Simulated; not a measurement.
## two structures of Li3Pt: a comparison of enthalpies under pressure, step by step

With the Python package of the program (0.2.0).

Notebook, run cell by cell (the value of a cell's last expression is shown):

In [1]:
```python
import warnings

import dft as az
import numpy as np
```

In [2]:
```python
SETTINGS = {
    "n_empty": 16,
    "k_spacing": 0.39,
    "filling": "fermi_dirac",
    "sigma": 0.05,
}


def reo3(A, B, a):
    return (
        az.Lattice.cubic(a)
        .space_group(221)
        .atom(A, (0, 0, 0))
        .atom(B, (0.5, 0, 0))
    )


def cu3au(a_site, b_site, a):
    return (
        az.Lattice.cubic(a)
        .space_group(221)
        .atom(a_site, (0, 0, 0))
        .atom(b_site, (0, 0.5, 0.5))
    )
```

In [3]:
```python
def run_phase(name, crystal, pressure=0.0):
    calc = (
        crystal.calculation()
        .functional(exchange="b88", correlation="lda")
        .mixing("broyden", preconditioner="kerker_dos")
        .basis(39 * az.Ry)
        .scf(extra_bands=SETTINGS["n_empty"])
        .kpoints(spacing=SETTINGS["k_spacing"])
        .occupations(SETTINGS["filling"], width=SETTINGS["sigma"])
    )
    calc = calc.relax(force_tolerance=0.03, cell=True, pressure=pressure)
    return calc.run(threads=1, pin="off")
```

In [4]:
```python
def volume_per_atom(outcome):
    return abs(np.linalg.det(outcome.lattice.cell_ang)) / len(outcome.lattice.sites)
```

In [5]:
```python
warnings.simplefilter("ignore", az.DeckWarning)
```

In [6]:
```python
phases = {}
phases["ReO3"] = reo3("Pt", "Li", 4.14)
phases["Cu3Au"] = cu3au("Pt", "Li", 3.79)
```

In [7]:
```python
pressures = [0, 5, 10, 20]
enthalpy, volume = {name: [] for name in phases}, {name: [] for name in phases}
for p in pressures:
    for name, crystal in phases.items():
        o = run_phase(name, crystal, pressure=p)
        volume[name].append(volume_per_atom(o))
        enthalpy[name].append(o.report["energy_sigma0_ev"] / len(o.lattice.sites) + p * volume[name][-1] / 160.21766)
gap = np.array(enthalpy["Cu3Au"]) - np.array(enthalpy["ReO3"])
rows = [(p, va, vb, 1000 * d) for p, va, vb, d in zip(pressures, volume["ReO3"], volume["Cu3Au"], gap)]
print("   P (GPa)  V ReO3 (A^3/atom)  V Cu3Au (A^3/atom)  H(Cu3Au) - H(ReO3) (meV/atom)")
for row in rows:
    print(f"{row[0]:10d}  {row[1]:17.3f}  {row[2]:18.3f}  {row[3]:+29.1f}")
crossings = [p0 - g0 * (p1 - p0) / (g1 - g0) for p0, p1, g0, g1 in zip(pressures, pressures[1:], gap, gap[1:]) if g0 * g1 < 0]
print("crossing near", [round(float(p), 1) for p in crossings], "GPa") if crossings else print("no crossing in this range")
```
```text
   P (GPa)  V ReO3 (A^3/atom)  V Cu3Au (A^3/atom)  H(Cu3Au) - H(ReO3) (meV/atom)
         0             30.337              15.240                         -134.1
         5             24.760              13.705                         -531.8
        10             21.937              12.705                         -845.9
        20             18.738              11.386                        -1357.1
no crossing in this range
```

Caveats:
- These settings explore the input space; cutoff and mesh may be short of convergence.
- At a fixed pressure a relaxation lowers the enthalpy F + PV, while F alone can rise.
- For the metals among these phases the mesh is modest: differences between phases can be off by up to 40 meV an atom.
- Spin-orbit coupling, which matters for elements this heavy, is left out.
- Only these two structures are compared, at zero temperature and with their symmetry kept; either may be hypothetical, and another phase may be lower than both. Differences under about 40 meV an atom lie within the error of mesh and functional.
- The cells are prototypes set up for this calculation and needn't exist.
- Run time: 62 s on 1 thread of Arm Neoverse V2, on a shared host, peak memory 0.45 GiB.
